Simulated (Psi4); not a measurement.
# DSD-PBEP86/def2-SVP (core potential, density fitting for correlation) run of InN2H5 (SMILES [NH2][InH][NH2])

Aim: the energy change on altering one bond length of InN2H5 at DSD-PBEP86/def2-SVP (core potential, density fitting for correlation), from 2 runs. 

The calculation is run with Psi4 1.11.

9 further runs of the same task are left out: 7 that didn't finish, 2 set aside as unsound or not needed. Runs told in other sessions of the task aren't counted.

## 1. Starting point

InN2H5 has 8 atoms, charge 0, and is taken as a singlet. As SMILES, `[NH2][InH][NH2]`. The shape is that of a PBE0-D4/def2-TZVP optimisation.

Bond lengths: N1–In2 2.018 Å, In2–N3 2.018 Å, N1–H4 1.008 Å, N1–H5 1.008 Å, In2–H6 1.703 Å, N3–H7 1.008 Å, N3–H8 1.008 Å. Angles: N1–In2–N3 112.7°, N1–In2–H6 123.6°, N3–In2–H6 123.6°, In2–N1–H4 119.3°, In2–N1–H5 119.7°, In2–N3–H7 119.7°, In2–N3–H8 119.3°, H4–N1–H5 109.6°, H7–N3–H8 109.6°.

## 2. The energy at DSD-PBEP86/def2-SVP (core potential, density fitting for correlation)

File calc.in:

```
memory 2.2 GB

molecule system {
  N
  In 1 2.018184
  N 2 2.018141 1 112.72333
  H 1 1.008426 2 119.28814 3 18.76805
  H 1 1.008014 4 109.60232 2 -143.33452
  H 2 1.70331 3 123.63027 1 -179.99422
  H 3 1.007953 2 119.67322 6 -21.56562
  H 3 1.008405 7 109.61074 2 143.2183
  units angstrom
  symmetry c1
}

set basis def2-SVP
set puream true
set e_convergence 1e-09
set d_convergence 1e-08
set scf_type pk
set dft_radial_points 99
set dft_spherical_points 590
set num_frozen_docc 6

result = energy("dsd-pbep86")
```

Run with:

```console
$ psi4 calc.in calc.out -n 1
```

calc.out:

```text
[...]
    !!!  WARNING: ECP capability is in beta. Please check occupations closely.  !!!
[...]
  Running in c1 symmetry.
[...]
  Nuclear repulsion =  130.554370188351839
[...]
  Multiplicity = 1
[...]
  Nalpha       = 20
  Nbeta        = 20
[...]
    Number of basis functions: 79
[...]
   @RKS iter   1:  -301.31948935563611   -1.38838e+00   1.01484e-02 ADIIS/DIIS
[...]
   @RKS iter  12:  -301.61858230547153   -1.59162e-12   2.61936e-09 DIIS
[...]
    Orbital Energies [Eh]
    ---------------------
    Doubly Occupied:
       1A    -15.085155     2A    -15.085132     3A     -5.122162
       4A     -3.435300     5A     -3.427280     6A     -3.426931
       7A     -0.995071     8A     -0.993881     9A     -0.926727
      10A     -0.924533    11A     -0.923309    12A     -0.911011
      13A     -0.898706    14A     -0.563908    15A     -0.557679
      16A     -0.526313    17A     -0.425487    18A     -0.392201
      19A     -0.337672    20A     -0.319480
[...]
  @RKS Final Energy:  -301.61858230547153
   => Energetics <=
    Nuclear Repulsion Energy =            130.5543701883518395
    One-Electron Energy =                -747.1807222732545597
    Two-Electron Energy =                 324.3561786371631683
    DFT Exchange-Correlation Energy =      -9.3484088577319930
    Empirical Dispersion Energy =           0.0000000000000000
    VV10 Nonlocal Energy =                  0.0000000000000000
    Total Energy =                       -301.6185823054715343
[...]
 Multipole Moments:
 ------------------------------------------------------------------------------------
     Multipole            Electronic (a.u.)      Nuclear  (a.u.)        Total (a.u.)
 ------------------------------------------------------------------------------------
 L = 1.  Multiply by 2.5417464519 to convert [e a0] to [Debye]
 Dipole X            :          0.0004016           -0.0008303           -0.0004287
 Dipole Y            :         15.7303746          -15.7686372           -0.0382627
 Dipole Z            :         10.4662045          -10.4916658           -0.0254613
 Magnitude           :                                                    0.0459619
[...]
```

It took 9 s on 1 thread of AMD EPYC 9R45 (Zen 5), shared host; peak memory 1.1 GiB.

## 3. The distorted shape at the same level

File input.in:

```
memory 2200 mb

molecule {
  0 1
  N     -1.943841     1.092556    -2.392976
  In     0.248000     0.564800     0.455500
  N      0.742700    -1.375200     0.709600
  H     -2.456241     0.311356    -2.772576
  H     -2.512341     1.923756    -2.437776
  H      0.799000     1.819200     1.467500
  H      1.570900    -1.614700     1.231800
  H      0.629500    -2.018100    -0.059000
  units angstrom
  symmetry c1
}

set {
  reference rks
  puream true
  e_convergence 1e-09
  d_convergence 1e-08
  scf_type pk
  dft_radial_points 99
  dft_spherical_points 590
  num_frozen_docc 6
}

result = energy('dsd-pbep86/def2-SVP')
```

Run with:

```console
$ psi4 -n 1 input.in input.out
```

input.out:

```text
[...]
    !!!  WARNING: ECP capability is in beta. Please check occupations closely.  !!!
[...]
  Running in c1 symmetry.
[...]
  Nuclear repulsion =  106.441092483313668
[...]
  Multiplicity = 1
[...]
  Nalpha       = 20
  Nbeta        = 20
[...]
    Number of basis functions: 79
[...]
   @RKS iter   1:  -301.03314780087288   -1.47694e+00   1.10121e-02 DIIS/ADIIS
[...]
   @RKS iter  16:  -301.45290627916262   -3.18323e-12   4.78868e-09 DIIS
[...]
    Orbital Energies [Eh]
    ---------------------
    Doubly Occupied:
       1A    -15.124590     2A    -15.058734     3A     -5.180605
       4A     -3.492264     5A     -3.487201     6A     -3.483322
       7A     -1.035415     8A     -0.983330     9A     -0.980942
      10A     -0.977757    11A     -0.976812    12A     -0.952495
      13A     -0.910571    14A     -0.594226    15A     -0.538559
      16A     -0.509734    17A     -0.438168    18A     -0.363146
      19A     -0.328720    20A     -0.224053
[...]
  @RKS Final Energy:  -301.45290627916262
   => Energetics <=
    Nuclear Repulsion Energy =            106.4410924833136676
    One-Electron Energy =                -697.9287382712626595
    Two-Electron Energy =                 299.3370151106610138
    DFT Exchange-Correlation Energy =      -9.3022756018746531
    Empirical Dispersion Energy =           0.0000000000000000
    VV10 Nonlocal Energy =                  0.0000000000000000
    Total Energy =                       -301.4529062791626188
[...]
 Multipole Moments:
 ------------------------------------------------------------------------------------
     Multipole            Electronic (a.u.)      Nuclear  (a.u.)        Total (a.u.)
 ------------------------------------------------------------------------------------
 L = 1.  Multiply by 2.5417464519 to convert [e a0] to [Debye]
 Dipole X            :         15.7306825          -14.7200273            1.0106552
 Dipole Y            :         11.5038362          -11.8805813           -0.3767451
 Dipole Z            :         23.5733817          -22.4220563            1.1513254
 Magnitude           :                                                    1.5776283
[...]
```

It took 9.6 s on 1 thread of AMD EPYC 9R45 (Zen 5), shared host; peak memory 0.99 GiB.

## 4. Results

Level: DSD-PBEP86/def2-SVP (core potential, density fitting for correlation), 6 core orbitals frozen.

| quantity | value |
| --- | --- |
| first shape: total energy | -301.85564 Eh |
| first shape: HOMO energy (SCF part's orbitals) | -8.69 eV |
| first shape: LUMO energy (SCF part's orbitals) | 1.21 eV |
| first shape: HOMO–LUMO gap (SCF part's orbitals) | 9.91 eV |
| distorted shape: total energy | -301.71194 Eh |
| distorted shape: HOMO energy (SCF part's orbitals) | -6.10 eV |
| distorted shape: LUMO energy (SCF part's orbitals) | -1.42 eV |
| distorted shape: HOMO–LUMO gap (SCF part's orbitals) | 4.68 eV |
| energy change with the N1–In2 bond stretched from 2.018 to 3.633 Å | 3.910 eV |

**Reading.** With the N1–In2 bond stretched from 2.018 to 3.633 Å the energy rises by 3.91 eV (377 kJ/mol). The first shape isn't relaxed at this level, so the change isn't measured from a minimum. A restricted reference can't describe the breaking bond well at this length.
